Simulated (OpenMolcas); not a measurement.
# Rh²⁺ among point charges: CASSCF and CASPT2 levels and susceptibility, part 2 of 2

Aim: the splitting of the states of Rh²⁺ in the field of 6 point charges, its lowest levels with spin-orbit coupling and its magnetic susceptibility.

OpenMolcas 26.06; ANO-RCC-VDZP, DKH2, active space 7 electrons in 5 orbitals (4d), orbitals: per spin and parity. Surroundings: 6 point charges of -1.7 e arranged as an octahedron (Oh), 2.12 Å from the ion.

### Step 6. CASPT2: IPEA 0.25, imaginary shift 0.1 (closed shells correlated: 4s 4p)

a.inp reads:

```
>>> COPY JOB001 $Project.JobIph
&CASPT2
Multistate=10 1 2 3 4 5 6 7 8 9 10
NoMult
Frozen=8 6
IPEA=0.25
Imaginary=0.1
MaxIter=60
WThr=0.0 0.3 0.05
PrWF=0.5
NoMix
>>> COPY JOB002 $Project.JobIph
&CASPT2
Multistate=40 1 2 3 4 5 6 7 8 9 10 11 12 13 14 15 16 17 18 19 20 21 22
23 24 25 26 27 28 29 30 31 32 33 34 35 36 37 38 39 40
NoMult
Frozen=8 6
IPEA=0.25
Imaginary=0.1
MaxIter=60
WThr=0.0 0.3 0.05
PrWF=0.5
NoMix
```

Standard output:

```text
Orbital specifications:
      -----------------------

      Symmetry species                           1   2
                                                ag  au
      Frozen orbitals                            8   6
      Inactive orbitals                          1   3
      Active orbitals                            5   0
      Secondary orbitals                         7  13
      Deleted orbitals                           0   0
      Number of basis functions                 21  22
Type of calculation                        SS-CASPT2
      Fock operator                              state-specific
      IPEA shift                                 0.25
      Real shift                                 0.00
      Imaginary shift                            0.10
      The input orbitals will be transformed to quasi-canonical
Reference energy:       -4784.7425550558
      E2 (Non-variational):      -0.3291638137
      Shift correction:          -0.0001906396
      E2 (Variational):          -0.3293544532
      Total energy:           -4785.0719095091
      Residual norm:              0.0000009174
      Reference weight:           0.93116
      Contributions to the CASPT2 correlation energy
      Active & Virtual Only:         -0.1358985619
      One Inactive Excited:          -0.1374586031
      Two Inactive Excited:          -0.0558066487
Reference energy:       -4784.7425550558
      E2 (Non-variational):      -0.3292164136
      Shift correction:          -0.0001903258
      E2 (Variational):          -0.3294067393
      Total energy:           -4785.0719617952
      Residual norm:              0.0000009122
      Reference weight:           0.93112
      Contributions to the CASPT2 correlation energy
      Active & Virtual Only:         -0.1359339686
      One Inactive Excited:          -0.1374712118
      Two Inactive Excited:          -0.0558112332
::    CASPT2 Root  1     Total energy:  -4785.07190951
::    CASPT2 Root  2     Total energy:  -4785.07196180
::    CASPT2 Root  3     Total energy:  -4785.07201137
::    CASPT2 Root  4     Total energy:  -4785.03582863
::    CASPT2 Root  5     Total energy:  -4785.03721492
::    CASPT2 Root  6     Total energy:  -4785.03698567
::    CASPT2 Root  7     Total energy:  -4784.99497842
::    CASPT2 Root  8     Total energy:  -4784.99040731
::    CASPT2 Root  9     Total energy:  -4784.99039707
::    CASPT2 Root 10     Total energy:  -4784.99038405
Orbital specifications:
      -----------------------

      Symmetry species                           1   2
                                                ag  au
      Frozen orbitals                            8   6
      Inactive orbitals                          1   3
      Active orbitals                            5   0
      Secondary orbitals                         7  13
      Deleted orbitals                           0   0
      Number of basis functions                 21  22
Type of calculation                        SS-CASPT2
      Fock operator                              state-specific
      IPEA shift                                 0.25
      Real shift                                 0.00
      Imaginary shift                            0.10
      The input orbitals will be transformed to quasi-canonical
Reference energy:       -4784.6974299989
      E2 (Non-variational):      -0.3335921840
      Shift correction:          -0.0001887721
      E2 (Variational):          -0.3337809561
      Total energy:           -4785.0312109550
      Residual norm:              0.0000008259
      Reference weight:           0.93135
      Contributions to the CASPT2 correlation energy
      Active & Virtual Only:         -0.1378703992
      One Inactive Excited:          -0.1382191645
      Two Inactive Excited:          -0.0575026203
Reference energy:       -4784.6974299989
      E2 (Non-variational):      -0.3335608276
      Shift correction:          -0.0001886049
      E2 (Variational):          -0.3337494325
      Total energy:           -4785.0311794314
      Residual norm:              0.0000006686
      Reference weight:           0.93137
      Contributions to the CASPT2 correlation energy
      Active & Virtual Only:         -0.1378670636
      One Inactive Excited:          -0.1381918840
      Two Inactive Excited:          -0.0575018800
::    CASPT2 Root  1     Total energy:  -4785.03121096
::    CASPT2 Root  2     Total energy:  -4785.03117943
::    CASPT2 Root  3     Total energy:  -4785.00717486
::    CASPT2 Root  4     Total energy:  -4785.00716846
::    CASPT2 Root  5     Total energy:  -4785.00715945
::    CASPT2 Root  6     Total energy:  -4785.00347571
::    CASPT2 Root  7     Total energy:  -4785.00331806
::    CASPT2 Root  8     Total energy:  -4785.00401636
::    CASPT2 Root  9     Total energy:  -4784.99200734
::    CASPT2 Root 10     Total energy:  -4784.99264646
::    CASPT2 Root 11     Total energy:  -4784.99261285
::    CASPT2 Root 12     Total energy:  -4784.98217126
::    CASPT2 Root 13     Total energy:  -4784.96933606
::    CASPT2 Root 14     Total energy:  -4784.96933815
::    CASPT2 Root 15     Total energy:  -4784.96935642
::    CASPT2 Root 16     Total energy:  -4784.96485992
::    CASPT2 Root 17     Total energy:  -4784.96492506
::    CASPT2 Root 18     Total energy:  -4784.96459185
::    CASPT2 Root 19     Total energy:  -4784.96069357
::    CASPT2 Root 20     Total energy:  -4784.96024167
::    CASPT2 Root 21     Total energy:  -4784.94756454
::    CASPT2 Root 22     Total energy:  -4784.94756574
::    CASPT2 Root 23     Total energy:  -4784.94754598
::    CASPT2 Root 24     Total energy:  -4784.93864515
::    CASPT2 Root 25     Total energy:  -4784.93867713
::    CASPT2 Root 26     Total energy:  -4784.93864515
::    CASPT2 Root 27     Total energy:  -4784.93535639
::    CASPT2 Root 28     Total energy:  -4784.93510136
::    CASPT2 Root 29     Total energy:  -4784.92256478
::    CASPT2 Root 30     Total energy:  -4784.92269155
```

Time for this run: 1.8 s (1 thread, shared host).

SS-CASPT2: lowest energy less the reference's lowest, -0.3294 hartree; reference weights 0.924 to 0.934.

Spin-free states, with their symmetry labels:

```
state  degeneracy  E (cm-1)  free-ion L (%)
  4T1           3         0          F (97)
  4T2           3      7744         F (100)
   2E           2      8947          G (52)
  2T1           3     14220          G (61)
  2T2           3     15003          G (76)
  4A2           1     16896         F (100)
  2T1           3     17457          P (66)
  4T1           3     17901          P (97)
  2A1           1     19707         G (100)
  2T2           3     22522          H (65)
  2T1           3     23521          H (71)
   2E           2     24470          H (56)
  2T2           3     27303          D (70)
  2T1           3     29257          H (59)
   2E           2     30009          G (46)
  2T2           3     32777          F (94)
  2A2           1     35008         F (100)
  2T1           3     35537          F (83)
   2E           2     50737          D (99)
  2T2           3     51770          D (93)
```

With spin-orbit coupling:

```tsv
E (cm-1)	Degeneracy	Label	2S+1	g
0	2	Γ6	4	4.62 4.62 4.62
740	4	Γ8	4	
1910	4	Γ8	4	
2520	2	Γ7	4	0.62 0.62 0.62
9000	4	Γ8	4	
9110	2	Γ6	4	2.65 2.65 2.65
9390	4	Γ8	4	
9880	2	Γ7	4	2.51 2.51 2.51
10640	4	Γ8	2	
15290	4	Γ8	2	
16510	2	Γ6	2	1.16 1.16 1.16
16570	4	Γ8	2	
17360	2	Γ7	2	0.47 0.47 0.47
17610	4	Γ8	2	
18600	4	Γ8	4	
18860	2	Γ6	2	1.59 1.59 1.59
19000	2	Γ7	4	2.05 2.05 2.05
19030	4	Γ8	4	
20740	2	Γ6	2	2.30 2.30 2.30
21350	4	Γ8	4	
22480	2	Γ6	2	2.07 2.07 2.07
24040	2	Γ7	2	2.08 2.08 2.08
24720	4	Γ8	2	
25260	4	Γ8	2
```

Powder χT (cm³ K/mol): 2.01 at 2 K, 2.03 at 5 K, 2.05 at 10 K, 2.11 at 20 K, 2.26 at 50 K, 2.52 at 100 K, 2.77 at 150 K, 3.01 at 200 K, 3.22 at 250 K, 3.39 at 300 K.

A ligand-field fit to the states below 45000 cm-1 gives 10Dq = 8109 cm-1, B = 733 cm-1 and C = 3317 cm-1 (C/B = 4.53), with a deviation of 474 cm-1.

### Step 7. The methods side by side

A. CASSCF
B. SS-CASPT2, IPEA 0.25, imaginary shift 0.1 (closed shells correlated: 4s 4p)

```
method  ground state  first state of that spin (cm-1)  first gap with spin-orbit (cm-1)  χT at 300 K
     A           4T1                         4T2 7021                             725.2         3.44
     B           4T1                         4T2 7744                             737.3         3.39
```

### Step 8. Results

This closing draws on all 2 parts.

| quantity | value |
| --- | --- |
| method | SS-CASPT2, IPEA 0.25, imaginary shift 0.1 (closed shells correlated: 4s 4p) |
| spin-free ground state | 4T1, 3-fold in its orbital part |
| first state of the same spin within the active space | 4T2 at 7740 cm⁻¹ |
| lowest level | 2-fold Γ6, g = 4.62, 4.62, 4.62 |
| next level | 737.3 cm⁻¹ |
| χT at 300 K | 3.39 cm³ K/mol |
| effective moment at 300 K | 5.21 μB |

Cost by method:

```
                                              method  time of its own steps  time with the reference
                                           A. CASSCF                  6.6 s                    6.6 s
B. SS-CASPT2, IPEA 0.25, imaginary shift 0.1, +4s 4p                  1.8 s                    8.4 s
```

Times are of one thread on a shared host.

**Reading.** The spin-free ground state (4T1) comes to 97 % from free-ion F terms and keeps the highest spin of the shell. χT at 300 K is 3.39, against 1.88 cm³ K/mol for the spin alone, so orbital moment adds to it. An active space of the d shell alone favours high spin; real ions in strong fields can be low spin. A ligand-field fit to the states below 45000 cm-1 gives 10Dq = 8109 cm-1, B = 733 cm-1 and C = 3317 cm-1 (C/B = 4.53), with a deviation of 474 cm-1. CASPT2 does not keep the components of a term degenerate, and the means are used. The field of point charges can differ much from that of real complexes. With metal d orbitals alone active, the gaps between spin states are rough; where two lie within a few thousand cm-1, their order is open. Point charges carry no covalency, so the field is a model and not that of real ligands.

Of two timed runs behind this, the shorter took 1.8 s of wall time and the longer 6.6 s, on one thread (processor not recorded).
